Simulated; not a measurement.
# PtSe: one run, from forces to fields

One self-consistent run on PtSe (derived from a known structure by exchanging atoms), nothing relaxed, to see whether it is a metal or has a gap, how the charge is shared and how far the cell is from equilibrium.

Computed, not measured: unnamed code, DFT, r2SCAN, no spin polarisation, plane waves, PAW.

## (1) Geometry

Cell: a = 3.668 Å, b = 3.666 Å, c = 3.545 Å, α = 58.19°, β = 61.10°, γ = 58.70°. First neighbours, in Å: Pt1: 6 Se at 2.21 to 2.84; Se2: 6 Pt at 2.21 to 2.84.

The coordinates stand in the input below.

Its first density is an earlier solution for the same cell, read from a checkpoint.

## (2) The calculation

Contents of input.yaml:

```yaml
crystal:
  lattice:
    - [-0.017979, 2.523502, 2.6622]
    - [2.57942, 0.038854, 2.605367]
    - [2.561986, 2.449235, 0.056289]
  atoms:
    - { symbol: Pt, position: [0.54973, 0.480429, 0.552685] }
    - { symbol: Se, position: [0.948264, 0.000149, 0.051165] }
kpoints:
  mp_grid: { grid: [6, 6, 6], shift: [0.0, 0.0, 0.5] }
magnetization:
  spin_polarized: false
scf:
  occupations: { method: fermi_dirac }
  lower_state_search: "off"
  max_iter: 200
hamiltonian:
  pseudopotentials: { kind: paw }
  xc: r2scan
basis:
  ecutwfc: 500
  fft_grid_basis: typed
output:
  forces: true
  stress: true
  eigenvalues: true
  bader: true
  populations: true
  elf: true
  write_potential: true
  volumetric_format: npy
  dos:
    e_range: [-12, 8]
    de: 0.05
    projected: { site_lists: { Pt: [Pt], Se: [Se] } }
checkpoint:
  read: saved_state
```

The program printed, cut to the lines that bear on the results:

```text
Warning: RAYON_NUM_THREADS=2 ignored (pool sized by the plan → 2); use --threads N
[...]
Pseudopotentials: kind: paw
Pseudopotential: Pt, paw, valence charge 18, recommended cutoff 500 eV (meta_gga), Pt.paw
Pseudopotential: Se, paw, valence charge 16, recommended cutoff 500 eV (meta_gga), Se.paw
Functional definition: r2SCAN
[...]
Crystal: 2 atoms, lattice volume = 33.146 Å³
Basis set: ecut = 500 eV, 857 PW (Γ), exchange–correlation on 108×108×108 points (64 copies of the dense FFT grid, shifted against one another)
Bands: 21, of which v1, the nominal top of the filled ones, is band 17 counted from 1 (16 counted from 0)
Symmetry: 1 space group operations
Space group: P1 (ITA 1), of the structure as read, at distance tolerance 3.2e-5 Å
k-points: 108 of 216 (time reversal used)
[...]
SCF iter   1: F=-18014.179031 eV  HF=-18014.174849 eV  |F-HF|=4.18e-3  |Δ(HF+E_count)|=         —  Δρ=1.38e-3  dr2=2.14e-4  dr2_τ=1.06e-3  ethr=8.12e-7  ⟨swp⟩=3.0  Hψ=16281  notcnv=0
[...]
SCF iter   6: F=-18014.179215 eV  HF=-18014.179215 eV  |F-HF|=5.64e-9  |Δ(HF+E_count)|=   5.29e-8  Δρ=5.42e-6  dr2=7.56e-9  dr2_τ=3.35e-10  ethr=2.94e-10  ⟨swp⟩=8.3  Hψ=15333  notcnv=0
[...]
SCF converged after 6 iterations
Free energy (F): -18014.179215 eV
[...]
E sigma→0 (E₀):  -18014.156699 eV
Entropy (-TS):   -0.045032 eV (-22.516 meV/atom)
Fermi energy:    18.309750 eV
[...]
--- Forces (eV/Å), atoms counted from 1 ---
  atom   1  Pt     0.28395770    -3.98555357    -1.35668332
  atom   2  Se    -0.28396633     3.98548035     1.35668839
[...]
--- Stress (GPa, compression-positive) ---
       15.237872       0.828050       1.053037
        0.828050      49.314372      -3.870113
        1.053037      -3.870109      23.791802
  P = ⅓ Tr σ = 29.4480 GPa (294.480 kbar)
--- Band table (eV; the first three rows and the last of 108) ---
  k-point 0: bands = ["-82.5413", "-36.4458", "-36.1954", "-36.1394", "-31.8757", "-31.8661", "-31.8597", "-31.8576", "-31.8512", "1.1429", "12.2034", "12.8496", "13.2049", "13.9718", "14.1300", "16.5043", "17.7199", "18.2506", "21.2656", "27.1976", "29.0283"]
[...]
--- Löwdin populations: 2 sites ---
  site symbol       q [e]
     0     Pt     17.7333
     1     Se     16.1002
  spilling = 0.004897 (of n_electrons = 34.000000)
--- Bader charges: 2 sites ---
  site symbol  charge [e]  shift [e]
     0     Pt     -0.0331     0.0049
     1     Se      0.0331     0.0049
  estimated error of the sums over rays = 3.1e-4 e
```

Wall time 22 s (2 threads of an Arm CPU, shared host); peak memory 0.47 GiB.

## (3) Forces and stress

Sizes of the largest forces and where they point against the nearest neighbour:

| atom | force (eV/Å) | nearest | distance (Å) | direction |
| --- | --- | --- | --- | --- |
| Pt1 | 4.220 | Se2 | 2.21 | away from it |
| Se2 | 4.220 | Pt1 | 2.21 | away from it |

Principal stresses (compression positive): 15.06, 23.38, 49.90 GPa; their mean, the pressure, is 29.45 GPa.

## (4) States by energy

States per cell by energy window, from dos.tsv and pdos.tsv (tetrahedra; eV from the Fermi level):

| from | to | total | Pt s | Pt d | Se p |
| --- | --- | --- | --- | --- | --- |
| -4.5 | -4.0 | 0.63 | 0.01 | 0.56 | 0.05 |
| -4.0 | -3.5 | 1.45 | 0.03 | 1.28 | 0.12 |
| -3.5 | -3.0 | 1.75 | 0.02 | 1.65 | 0.05 |
| -3.0 | -2.5 | 1.49 | 0.10 | 1.20 | 0.15 |
| -2.5 | -2.0 | 0.65 | 0.05 | 0.41 | 0.15 |
| -2.0 | -1.5 | 0.15 | 0.01 | 0.09 | 0.04 |
| -1.5 | -1.0 | 0.49 | 0.03 | 0.29 | 0.12 |
| -1.0 | -0.5 | 0.61 | 0.03 | 0.31 | 0.21 |
| -0.5 | 0.0 | 0.76 | 0.03 | 0.34 | 0.33 |
| 0.0 | 0.5 | 0.59 | 0.02 | 0.25 | 0.27 |
| 0.5 | 1.0 | 0.54 | 0.02 | 0.21 | 0.25 |
| 1.0 | 1.5 | 0.47 | 0.02 | 0.17 | 0.23 |
| 1.5 | 2.0 | 0.36 | 0.03 | 0.12 | 0.17 |
| 2.0 | 2.5 | 0.19 | 0.04 | 0.05 | 0.08 |
| 2.5 | 3.0 | 0.09 | 0.04 | 0.01 | 0.02 |
| 3.0 | 3.5 | 0.13 | 0.06 | 0.01 | 0.03 |

## (5) Charges

Gathered by element (positive charge: electrons given up): Löwdin charges also hold the electrons that the projection spills.

| element | atoms | Bader charge (e) | Bader volume (Å³) | Löwdin charge (e) |
| --- | --- | --- | --- | --- |
| Pt | 1 | -0.03 | 17.4 | +0.27 |
| Se | 1 | +0.03 | 15.8 | -0.10 |

The Löwdin projection spills 0.5 % of the electrons and depends on the orbitals chosen; where it disagrees with Bader's partition, neither is an observable.

## (6) Real-space fields

Maps in the plane spanned by b and c at height 0.948 along a (axes of the input's cell), one cell: b runs left to right (11 points from zero), c bottom to top (11 points), 58° apart. Near the nuclei they are pseudo-fields.

Valence density. Values in e/Å³, 11 rows by 11 columns:
```
 5.76  9.23  3.33  0.79  0.33  0.15  0.09  0.11  0.20  0.47  1.31
 0.90  1.61  1.38  0.71  0.36  0.16  0.09  0.08  0.11  0.22  0.47
 0.40  0.62  0.70  0.56  0.34  0.17  0.10  0.08  0.08  0.12  0.21
 0.21  0.34  0.44  0.43  0.32  0.19  0.12  0.09  0.09  0.10  0.13
 0.16  0.23  0.33  0.39  0.34  0.24  0.17  0.14  0.14  0.14  0.14
 0.21  0.21  0.28  0.37  0.39  0.31  0.25  0.24  0.27  0.28  0.25
 0.42  0.30  0.26  0.30  0.36  0.34  0.32  0.38  0.51  0.60  0.56
 1.07  0.58  0.34  0.26  0.27  0.29  0.33  0.47  0.77  1.52  1.92
 7.62  1.69  0.60  0.30  0.21  0.21  0.26  0.43  0.86  3.53 11.10
37.80  9.84  1.27  0.46  0.21  0.15  0.17  0.30  0.66  2.95 21.70
33.40 22.10  3.22  0.65  0.27  0.14  0.12  0.18  0.40  1.06  7.90
```

ELF. Ten even steps from '0' (0.05) to '9' (0.76):
```
75896200379
99996200047
68875200003
24543100000
12333211110
21233223554
74223335898
99522237999
69952226985
15983115982
12895102796
```

Atoms within 0.2 Å of the plane, in fractions of b and c: Se at (0.00, 0.05).

Scans along the contacts give these minima of the density:

| contact | length (Å) | minimum at (fraction) | density (e/Å³) | ELF |
| --- | --- | --- | --- | --- |
| Pt1–Se2 | 2.214 | 0.53 | 0.958 | 0.51 |

```
fraction  Pt1–Se2
     0.2      7.7
     0.3     3.87
     0.4     1.54
     0.5    0.971
     0.6     1.04
     0.7     2.19
     0.8     8.73
```

(Smooth valence density in e/Å³ at fractions of each contact.)

## (7) Summary of results

| quantity | value |
| --- | --- |
| largest force | 4.220 eV/Å on Pt |
| pressure | 29.4 GPa |
| formation energy (elements from separate runs) | 0.38 eV/atom |
| character | metal |
| density of states, mean within 0.25 eV of the Fermi level | 1.3 per eV per cell |
| Bader charges | Pt -0.03, Se +0.03 e |

What this shows: Bands cross the Fermi level: a metal; within 0.25 eV of the Fermi level the density of states averages 1.3 per eV per cell, mostly Se p (44 %) and Pt d (43 %). Forces reach 4.2 eV/Å, so the geometry is far from rest and the levels are not those of the relaxed cell. Against the elements' reference phases (Pt fcc, Se trigonal (grey) selenium; separate runs with the same functional) the formation energy is 0.38 eV per atom, so at this geometry it is not bound against them. The pressure of 29.4 GPa says the cell is too small, and unequal principal stresses would change its shape. Bader's partition shows almost no charge transfer.

Caveats: the k mesh is coarse for a cell without a gap.
